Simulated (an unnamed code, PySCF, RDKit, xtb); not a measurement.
**Isomers of CH6N2OW, a sample narrowed down**

A sample of isomers of CH6N2OW is drawn. Aim: find which of them has the lowest free energy at 298.15 K, then its properties. The sample is small against all isomers, and the most stable one of this formula need not be in it. One structure proposed beforehand is put among the starts (marked given), to see whether the search confirms or beats it.

Plan: many cheap relaxations first (GFN2-xTB), then density-functional screening, relaxation at PBE0-D4/def2-SVP, vibrations (at GFN2-xTB) and a final energy. The numbers are computed, not measured.

1 further run of the same task is left out (set aside as unsound or not needed).

## 1. Candidates

Isomers were drawn by moving bonds and hydrogen atoms under normal valences; this is a sample, not all of them. O–O, O–halogen and N–halogen bonds and N–N–N chains are not drawn. That gives 1 candidate.

| label | SMILES | spin |
| --- | --- | --- |
| c384 | [CH3][W](=[NH])(=[NH])[OH] | singlet |

Candidates are built by distance geometry, with a force field where one applies, in up to four conformers (letters a to d). 6 more come from a given structure, shaken or with two atoms exchanged.

## 2. Cheap relaxation of all starts

All 10 starts are relaxed the same way. One of them, c115 (given structure with two atoms exchanged), in full:

The input, start.xyz:

```xyz
11
c115
C      0.550040    -0.121650    -0.295580
N      1.571690    -0.185880     1.165560
N      0.725620     1.461270    -1.099600
O      0.378780    -1.653590    -1.343190
W     -1.445920     0.134490     0.635910
H     -1.538250     0.956980     1.359980
H     -1.727400    -0.789820     1.171450
H     -2.214770     0.308110    -0.136700
H      2.257090    -0.069860     1.914960
H      1.004730     2.380410    -1.449280
H      0.438390    -2.420460    -1.923520
```

Started as:

```bash
xtb start.xyz --gfn 2 --opt --uhf 2
```

Standard output, shortened:

```text
* xtb version 6.7.1
[...]
          :  # basis functions                  32          :
[...]
          :  # electrons                        32          :
[...]
          :  Hamiltonian                  GFN2-xTB          :
[...]
          :  net charge                          0          :
          :  unpaired electrons                  2          :
[...]
   *** convergence criteria satisfied after 148 iterations ***
[...]
   *** GEOMETRY OPTIMIZATION CONVERGED AFTER 30 ITERATIONS ***
[...]
   *** convergence criteria satisfied after 3 iterations ***
[...]
         ::                     SUMMARY                     ::
         :::::::::::::::::::::::::::::::::::::::::::::::::::::
         :: total energy             -17.634429032275 Eh    ::
         :: gradient norm              0.000624982841 Eh/a0 ::
         :: HOMO-LUMO gap              0.469952906761 eV    ::
         ::.................................................::
         :: SCC energy               -17.757012348491 Eh    ::
         :: -> isotropic ES           -0.103586482998 Eh    ::
         :: -> anisotropic ES          0.004595552789 Eh    ::
         :: -> anisotropic XC          0.004585197292 Eh    ::
         :: -> dispersion             -0.009473583066 Eh    ::
         :: repulsion energy           0.122583316216 Eh    ::
         :: add. restraining           0.000000000000 Eh    ::
         :: total charge              -0.000000000013 e     ::
         :::::::::::::::::::::::::::::::::::::::::::::::::::::
[...]
        17        0.9999           -0.2601231              -7.0783 (HOMO)
        18        0.0001           -0.2428526              -6.6084 (LUMO)
[...]
     #   Z          covCN         q      C6AA      α(0)
     1   6          2.725     0.031    27.287     8.552
     2   7          2.627    -0.324    28.345     7.907
     3   7          2.627    -0.324    28.347     7.907
     4   8          1.632    -0.581    24.726     6.712
     5  74          6.065     1.140   383.457    43.188
     6   1          0.838    -0.172     9.021     4.709
     7   1          0.901    -0.229    13.272     5.700
     8   1          0.901    -0.229    13.266     5.698
     9   1          0.860     0.189     1.164     1.690
    10   1          0.860     0.189     1.164     1.690
    11   1          0.805     0.310     0.691     1.305
[...]
     #   Z sym  total        # sym  WBO       # sym  WBO       # sym  WBO
 ---------------------------------------------------------------------------
     1   6      3.460 --     2      1.448     3      1.448     5      0.458
     2   7      3.254 --     1      1.448     9      0.899     5      0.643
                             3      0.180
     3   7      3.254 --     1      1.448    10      0.899     5      0.643
                             2      0.180
     4   8      2.088 --     5      1.086    11      0.848
     5  74      5.500 --     4      1.086     8      0.859     7      0.859
                             6      0.843     3      0.643     2      0.643
                             1      0.458
     6   1      0.970 --     5      0.843
     7   1      0.948 --     5      0.859
     8   1      0.948 --     5      0.859
     9   1      0.964 --     2      0.899
[...]
molecular dipole:
                 x           y           z       tot (Debye)
 q only:        0.509      -0.187      -0.325
   full:        1.655      -0.573      -1.036       5.172
molecular quadrupole (traceless):
[...]
          | TOTAL ENERGY              -17.634429032275 Eh   |
          | GRADIENT NORM               0.000624982841 Eh/α |
          | HOMO-LUMO GAP               0.469952906761 eV   |
           -------------------------------------------------
[...]
```

## 3. The minima found

10 of the 10 relaxations converged; 5 ended on a minimum already found. 5 distinct structures remain:

| label | start | SMILES after | spin | energy (kcal/mol) | note |
| --- | --- | --- | --- | --- | --- |
| c091 | altered | [OH][WH3]12[NH][C]1[NH]2 ‡ | singlet | 0.0 |  |
| c115 | altered | [OH][WH3]12[NH][C]1[NH]2 ‡ | triplet | 52.7 |  |
| c799 | altered | [OH][WH2]12[CH2][N]1[NH]2 ‡ | singlet | 57.4 |  |
| c907 | altered | [CH3][W](=[NH])(=[NH])[OH] | singlet | 118.5 |  |
| c500 | altered | [CH][W]([NH])[OH].[NH3] ‡ | triplet | 204.9 | loosely bound |

‡ marks the bonded skeleton alone, with all bonds drawn single: no Lewis structure was assigned that passes a check against the bond lengths.

GFN2-xTB has no spin polarisation, so it can't rank spin states and is rough for open shells.

## 4. Second filter: single points

A choice of the minima (the low ones first, few conformers of a pattern, up to a cap) and the lowest that fell apart get a single point at r2SCAN-D4/def2-SVP on the tight-binding geometry. The lowest singlets are also tried as triplets at the same geometry (label ending in t). The first, c907:

The input, input.yaml:

```yaml
crystal:
  periodic: [false, false, false]
  atoms:
    - symbol: C
      position_ang: [-1.277059, 0.135471, 0.733704]
    - symbol: N
      position_ang: [1.750171, 0.004001, 1.295183]
    - symbol: "N"
      position_ang: [0.815497, 1.717794, -0.884373]
    - symbol: O
      position_ang: [0.700286, -1.392748, -1.315475]
    - symbol: W
      position_ang: [0.744783, 0.081542, -0.176736]
    - symbol: H
      position_ang: [-1.480773, 0.971117, 1.418623]
    - symbol: H
      position_ang: [-1.464415, -0.791043, 1.303645]
    - symbol: H
      position_ang: [-2.041917, 0.186486, -0.061244]
    - symbol: H
      position_ang: [2.418700, 0.129517, 2.058283]
    - symbol: H
      position_ang: [1.029001, 2.673452, -1.177358]
    - symbol: H
      position_ang: [0.831351, -2.121384, -1.931868]
basis:
  gaussian: {orbitals: def2-SVP}
scf: {lower_state_search: "off"}
output: {orbitals: {seedname: orbitals}}
hamiltonian: {xc: {name: r2SCAN}, dispersion: d4}
```

Started as:

```bash
dft run input.yaml --threads 2 --pin off --max-ram 5220MiB --events-out events.jsonl --progress --plain --runs-dir runs
```

Standard output, shortened:

```text
Warning: RAYON_NUM_THREADS=2 ignored (pool sized by the plan → 2); use --threads N
Functional definition: r2SCAN
  name "r2SCAN"
[...]
1300 factors; their error is unknown
[...]
mean field -7982.71722822 eV, -293.3594472569 hartree, gradient 3.9e-6 eV, S^2 0.000000; 0 other end points of the search recorded, 0 dependent functions left out
reference -7982.71725160 eV, -293.3594481161 hartree; 24, 24 occupied and 94, 94 virtual orbitals, 1300 factors
Total energy: -7982.77840374 eV, -293.3616954158 hartree
Checks for a lower state left out: stability, starts, cluster_reference, orbital_swaps, neighbouring_geometries, increment
```

It took 2.7 s on 2 threads of Arm Neoverse V1, shared host; peak memory 0.14 GiB.

Relative energies in kcal/mol, each column from its lowest structure that stays in one piece:

| label | SMILES | spin | GFN2-xTB | r2SCAN-D4/def2-SVP |
| --- | --- | --- | --- | --- |
| c907 | [CH3][W](=[NH])(=[NH])[OH] | singlet | 118.5 | 0.0 |
| c907t | [CH3][W](=[NH])(=[NH])[OH] | triplet | – | 84.3 |
| c799 | [OH][WH2]12[CH2][N]1[NH]2 ‡ | singlet | 57.4 | 104.2 |
| c115 | [OH][WH3]12[NH][C]1[NH]2 ‡ | triplet | 52.7 | 148.4 |
| c799t | [OH][WH2]12[CH2][N]1[NH]2 ‡ | triplet | – | 149.3 |
| c091 | [OH][WH3]12[NH][C]1[NH]2 ‡ | singlet | 0.0 | 156.6 |

‡ marks the bonded skeleton alone, with all bonds drawn single: no Lewis structure was assigned that passes a check against the bond lengths.

## 5. Relaxing the best candidates

3 candidates are relaxed at PBE0-D4/def2-SVP (chosen among the lowest in one piece, with other spins of them). The first, c907:

The input, input.yaml:

```yaml
crystal:
  periodic: [false, false, false]
  atoms:
    - {symbol: C, position_ang: [-1.277059, 0.135471, 0.733704]}
    - {symbol: N, position_ang: [1.750171, 0.004001, 1.295183]}
    - {symbol: N, position_ang: [0.815497, 1.717794, -0.884373]}
    - {symbol: O, position_ang: [0.700286, -1.392748, -1.315475]}
    - {symbol: W, position_ang: [0.744783, 0.081542, -0.176736]}
    - {symbol: H, position_ang: [-1.480773, 0.971117, 1.418623]}
    - {symbol: H, position_ang: [-1.464415, -0.791043, 1.303645]}
    - {symbol: H, position_ang: [-2.041917, 0.186486, -0.061244]}
    - {symbol: H, position_ang: [2.418700, 0.129517, 2.058283]}
    - {symbol: H, position_ang: [1.029001, 2.673452, -1.177358]}
    - {symbol: H, position_ang: [0.831351, -2.121384, -1.931868]}
basis:
  gaussian:
    orbitals: def2-SVP
hamiltonian:
  xc: {name: PBE0}
  dispersion: d4
scf:
  lower_state_search: "off"
relax:
  f_tol: 0.006
```

Started as:

```bash
dft run input.yaml --threads 2 --pin off --max-ram 5220MiB --events-out events.jsonl --progress --plain --runs-dir runs
```

Standard output, shortened:

```text
Warning: RAYON_NUM_THREADS=2 ignored (pool sized by the plan → 2); use --threads N
[...]
Functional definition: PBE0
  name "PBE0"
[...]
1302 factors; integrals over basis functions are off by at most 4.2e-4 eV
[...]
mean field -7977.48198297 eV, -293.1670555426 hartree, gradient 6.9e-6 eV, S^2 0.000000; 0 other end points of the search recorded, 0 dependent functions left out
[...]
reference -7977.48203387 eV, -293.1670574133 hartree; 24, 24 occupied and 94, 94 virtual orbitals, 1302 factors
relax step   1: F+E_penalty+E_count = -7977.69353517 eV  Δ(F+E_penalty+E_count) = +0.000e0 eV  max|allowed force component| = 2.467e0 eV/Å  Δτ_max = 0.0000 Å  (17 SCF iters, accepted)
[...]
relax step   5: F+E_penalty+E_count = -7977.96762848 eV  Δ(F+E_penalty+E_count) = -2.647e-2 eV  max|allowed force component| = 5.365e-1 eV/Å  Δτ_max = 0.1274 Å  (21 SCF iters, accepted)
[...]
Atom 2 at     0.779115     1.500123    -0.990402 Å, force     0.000705     0.000550    -0.001264 eV/Å
Atom 3 at     0.783537    -1.548437    -1.159282 Å, force    -0.000379    -0.000031     0.000446 eV/Å
Atom 4 at     0.626293     0.012063    -0.078204 Å, force    -0.000967    -0.001394    -0.000941 eV/Å
Atom 5 at    -1.430200     1.017824     1.412445 Å, force     0.000277     0.000170     0.000735 eV/Å
Atom 6 at    -1.506737    -0.765056     1.366044 Å, force    -0.000552    -0.000462     0.000632 eV/Å
Atom 7 at    -2.063098     0.202891    -0.044955 Å, force     0.000712    -0.000472    -0.000278 eV/Å
Atom 8 at     2.407243     0.227934     1.972741 Å, force     0.000261     0.001391     0.000292 eV/Å
Atom 9 at     1.182740     2.410507    -1.187440 Å, force    -0.000420     0.000503     0.000373 eV/Å
Atom 10 at     0.890195    -1.574697    -2.115194 Å, force     0.000605     0.000127    -0.000836 eV/Å
Dipole moment:     0.099448     0.172990    -0.194186 e Å
Checks for a lower state left out: stability, starts, cluster_reference, orbital_swaps, neighbouring_geometries, increment
```

It took 65 s on 2 threads of Arm Neoverse V1, shared host; peak memory 0.25 GiB.

Energy change by step (eV): 0.0000, 0.1040, -0.1437, -0.2476, -0.2741, -0.2922, -0.3122, -0.3140, -0.2802, -0.3240, -0.3323, -0.3349, -0.3404, -0.3410, -0.3409, -0.3416, -0.3416, -0.3416, -0.3417.

After the run. Bond lengths: C1–W5 2.119 Å, N2–W5 1.749 Å, N3–W5 1.752 Å, O4–W5 1.905 Å, C1–H6 1.100 Å, C1–H7 1.103 Å, C1–H8 1.103 Å, N2–H9 1.013 Å, N3–H10 1.015 Å, O4–H11 0.962 Å. Some angles: C1–W5–N2 103.3°, C1–W5–N3 103.7°, C1–W5–O4 110.4°, N2–W5–N3 112.6°, N2–W5–O4 112.8°, N3–W5–O4 113.1°, W5–C1–H6 112.2°, W5–C1–H7 109.1°, W5–C1–H8 109.5°, W5–N2–H9 160.3°.

## 6. The relaxed candidates

| label | spin | r2SCAN-D4/def2-SVP (kcal/mol) | PBE0-D4/def2-SVP, relaxed (kcal/mol) | time |
| --- | --- | --- | --- | --- |
| c907 | singlet | 0.0 | 0.0 | 65 s |
| c907t | triplet | 84.3 | 63.5 | 3 min |
| c799 | singlet | 104.2 | 81.8 | 68 s |

c907: Bond lengths: C1–W5 2.119 Å, N2–W5 1.749 Å, N3–W5 1.752 Å, O4–W5 1.905 Å, C1–H6 1.100 Å, C1–H7 1.103 Å, C1–H8 1.103 Å, N2–H9 1.013 Å, N3–H10 1.015 Å, O4–H11 0.962 Å. Some angles: C1–W5–N2 103.3°, C1–W5–N3 103.7°, C1–W5–O4 110.4°, N2–W5–N3 112.6°, N2–W5–O4 112.8°, N3–W5–O4 113.1°, W5–C1–H6 112.2°, W5–C1–H7 109.1°, W5–C1–H8 109.5°, W5–N2–H9 160.3°.

c907t: Bond lengths: C1–W5 2.116 Å, N2–W5 1.913 Å, N3–W5 1.772 Å, O4–W5 1.914 Å, C1–H6 1.100 Å, C1–H7 1.104 Å, C1–H8 1.107 Å, N2–H9 1.026 Å, N3–H10 1.016 Å, O4–H11 0.960 Å. Some angles: C1–W5–N2 123.9°, C1–W5–N3 99.9°, C1–W5–O4 95.5°, N2–W5–N3 97.0°, N2–W5–O4 104.0°, N3–W5–O4 140.5°, W5–C1–H6 113.8°, W5–C1–H7 107.9°, W5–C1–H8 110.0°, W5–N2–H9 131.1°.

c799: Bond lengths: C1–N2 1.397 Å, N2–N3 1.391 Å, C1–W5 2.121 Å, N2–W5 2.107 Å, N3–W5 1.942 Å, O4–W5 1.867 Å, C1–H6 1.103 Å, W5–H7 1.701 Å, C1–H8 1.097 Å, W5–H9 1.672 Å, N3–H10 1.016 Å, O4–H11 0.960 Å. Some angles: C1–N2–N3 105.0°, C1–N2–W5 71.3°, N3–N2–W5 63.7°, N2–C1–W5 70.1°, N2–N3–W5 76.4°, C1–W5–N2 38.6°, C1–W5–N3 65.8°, C1–W5–O4 123.7°, N2–W5–N3 39.9°, N2–W5–O4 143.5°.

## 7. Harmonic analysis of the finalists

The lowest few in one piece go on as finalists. In this search the thermal terms come from GFN2-xTB at its own nearest minimum. The first, c907:

The input, start.xyz:

```xyz
11
c907
C     -1.314889     0.137813     0.762523
N      1.671426    -0.026760     1.324106
N      0.779115     1.500123    -0.990402
O      0.783537    -1.548437    -1.159282
W      0.626293     0.012063    -0.078204
H     -1.430200     1.017824     1.412445
H     -1.506737    -0.765056     1.366044
H     -2.063098     0.202891    -0.044955
H      2.407243     0.227934     1.972741
H      1.182740     2.410507    -1.187440
H      0.890195    -1.574697    -2.115194
```

Started as:

```bash
xtb start.xyz --gfn 2 --ohess tight
```

Standard output, shortened:

```text
* xtb version 6.7.1
[...]
          :  # basis functions                  32          :
[...]
          :  # electrons                        32          :
[...]
          :  Hamiltonian                  GFN2-xTB          :
[...]
          :  net charge                          0          :
          :  unpaired electrons                  0          :
[...]
   *** convergence criteria satisfied after 25 iterations ***
[...]
   *** GEOMETRY OPTIMIZATION CONVERGED AFTER 22 ITERATIONS ***
[...]
   *** convergence criteria satisfied after 4 iterations ***
[...]
         ::                     SUMMARY                     ::
         :::::::::::::::::::::::::::::::::::::::::::::::::::::
         :: total energy             -17.529558054108 Eh    ::
         :: gradient norm              0.000164521450 Eh/a0 ::
         :: HOMO-LUMO gap              2.457445577087 eV    ::
         ::.................................................::
         :: SCC energy               -17.686615713612 Eh    ::
         :: -> isotropic ES            0.035050002943 Eh    ::
         :: -> anisotropic ES          0.010961582361 Eh    ::
         :: -> anisotropic XC          0.008592808078 Eh    ::
         :: -> dispersion             -0.006555948219 Eh    ::
         :: repulsion energy           0.157057659504 Eh    ::
         :: add. restraining           0.000000000000 Eh    ::
         :: total charge              -0.000000000000 e     ::
         :::::::::::::::::::::::::::::::::::::::::::::::::::::
[...]
        16        2.0000           -0.3338192              -9.0837 (HOMO)
        17                         -0.2435098              -6.6262 (LUMO)
[...]
molecular dipole:
                 x           y           z       tot (Debye)
 q only:       -0.475      -0.396      -0.116
   full:       -0.590      -1.409      -0.870       4.468
molecular quadrupole (traceless):
[...]
          | TOTAL ENERGY              -17.529558054109 Eh   |
          | TOTAL ENTHALPY            -17.448974030839 Eh   |
          | TOTAL FREE ENERGY         -17.492405311051 Eh   |
          | GRADIENT NORM               0.000164541087 Eh/α |
[...]
```

## 8. Zero-point energy and free-energy terms

As xtb prints them, at 298.15 K, with its own treatment of low modes:

| label | SMILES | spin | lowest mode (cm⁻¹) | zero-point (kcal/mol) | G − E (kcal/mol) |
| --- | --- | --- | --- | --- | --- |
| c907 | [CH3][W](=[NH])(=[NH])[OH] | singlet | 79 | 44.4 | 23.3 |
| c907t | [CH3][W](=[NH])(=[NH])[OH] | triplet | 98 | 43.6 | 22.2 |
| c799 | [OH][WH2]12[CH2][N]1[NH]2 ‡ | singlet | 141 | 41.5 | 21.7 |

‡ marks the bonded skeleton alone, with all bonds drawn single: no Lewis structure was assigned that passes a check against the bond lengths.

## 9. Energies at the top level

Each finalist gets a single point at CCSD(T)/def2-SVP.

c907, CCSD(T)/def2-SVP:

The input, input.yaml:

```yaml
basis:
  gaussian: {orbitals: def2-SVP}
crystal:
  periodic: [false, false, false]
  atoms:
    - {symbol: C, position_ang: [-1.314889, 0.137813, 0.762523]}
    - {symbol: "N", position_ang: [1.671426, -0.026760, 1.324106]}
    - {symbol: "N", position_ang: [0.779115, 1.500123, -0.990402]}
    - {symbol: O, position_ang: [0.783537, -1.548437, -1.159282]}
    - {symbol: W, position_ang: [0.626293, 0.012063, -0.078204]}
    - {symbol: H, position_ang: [-1.430200, 1.017824, 1.412445]}
    - {symbol: H, position_ang: [-1.506737, -0.765056, 1.366044]}
    - {symbol: H, position_ang: [-2.063098, 0.202891, -0.044955]}
    - {symbol: H, position_ang: [2.407243, 0.227934, 1.972741]}
    - {symbol: H, position_ang: [1.182740, 2.410507, -1.187440]}
    - {symbol: H, position_ang: [0.890195, -1.574697, -2.115194]}
correlation: {method: ccsd_t, frozen_orbitals: {O: 1, "N": 1, H: 0, C: 1, W: 0}}
```

Started as:

```bash
dft run input.yaml --threads 2 --pin off --max-ram 5220MiB --events-out events.jsonl --progress --plain --runs-dir runs
```

Standard output, shortened:

```text
Warning: RAYON_NUM_THREADS=2 ignored (pool sized by the plan → 2); use --threads N
Functional definition: HF
  name "HF"
[...]
1192 factors; integrals over basis functions are off by at most 1.1e-3 eV
[...]
mean field -7928.31654800 eV, -291.3602591330 hartree, gradient 1.8e-6 eV, S^2 0.000000; 0 other end points of the search recorded, 0 dependent functions left out
4 core orbitals not correlated: weight in the atoms' cores, before any rotation towards them, 1.000 or more for the frozen orbitals, at most 0.000 for the correlated occupied ones
reference -7928.31654800 eV, -291.3602591330 hartree; 20, 20 occupied and 94, 94 virtual orbitals, 1192 factors
second order -29.03454116 eV of doubles, -0.00000000 eV of singles
cycle   1  -26.84074893 eV  change     2.2e0 eV  update   2.4e-1
[...]
cycle  12  -28.42671345 eV  change   -3.0e-8 eV  update   8.0e-6
perturbative correction -1.33101041 eV, -0.0489137304 hartree
Total energy: -7958.07427186 eV, -292.4538353145 hartree
```

It took 31 s on 2 threads of Arm Neoverse V1, shared host; peak memory 0.8 GiB.

## 10. c907 at MP2/def2-TZVPP

The input, input.yaml:

```yaml
crystal:
  periodic: [false, false, false]
  atoms:
    - symbol: C
      position_ang: [-1.314889, 0.137813, 0.762523]
    - symbol: "N"
      position_ang: [1.671426, -0.026760, 1.324106]
    - symbol: N
      position_ang: [0.779115, 1.500123, -0.990402]
    - symbol: O
      position_ang: [0.783537, -1.548437, -1.159282]
    - symbol: W
      position_ang: [0.626293, 0.012063, -0.078204]
    - symbol: H
      position_ang: [-1.430200, 1.017824, 1.412445]
    - symbol: H
      position_ang: [-1.506737, -0.765056, 1.366044]
    - symbol: H
      position_ang: [-2.063098, 0.202891, -0.044955]
    - symbol: H
      position_ang: [2.407243, 0.227934, 1.972741]
    - symbol: H
      position_ang: [1.182740, 2.410507, -1.187440]
    - symbol: H
      position_ang: [0.890195, -1.574697, -2.115194]
basis:
  gaussian: {orbitals: def2-TZVPP}
correlation: {method: mp2, frozen_orbitals: {O: 1, "N": 1, H: 0, C: 1, W: 0}}
```

Started as:

```bash
dft run input.yaml --threads 2 --pin off --max-ram 5220MiB --events-out events.jsonl --progress --plain --runs-dir runs
```

Standard output:

```text
Warning: RAYON_NUM_THREADS=2 ignored (pool sized by the plan → 2); use --threads N
[... 2 set-up lines as earlier in the session ...]
  exchange = exact_x
  correlation = 0
1627 factors; integrals over basis functions are off by at most 9.4e-4 eV
mean field evaluation 1: about -7926.6084 eV, gradient 7.3e1 eV
mean field evaluation 2: about -7926.8345 eV, gradient 7.3e1 eV
mean field evaluation 4: about -7936.3222 eV, gradient 1.2e1 eV
mean field evaluation 8: about -7936.7014 eV, gradient 1.1e0 eV
mean field evaluation 16: about -7936.7056 eV, gradient 1.9e-6 eV
mean field -7936.70564222 eV, -291.6685526593 hartree, gradient 2.0e-6 eV, S^2 0.000000; 0 other end points of the search recorded, 0 dependent functions left out
4 core orbitals not correlated: weight in the atoms' cores, before any rotation towards them, 1.000 or more for the frozen orbitals, at most 0.000 for the correlated occupied ones
reference -7936.70564222 eV, -291.6685526593 hartree; 20, 20 occupied and 240, 240 virtual orbitals, 1627 factors
second order -37.09833990 eV of doubles, -0.00000000 eV of singles
Total energy: -7973.80398212 eV, -293.0318915044 hartree
```

Wall time 8.1 s (2 threads of Arm Neoverse V1, shared host); peak memory 0.67 GiB.

(Continued in part 2 of 2.)
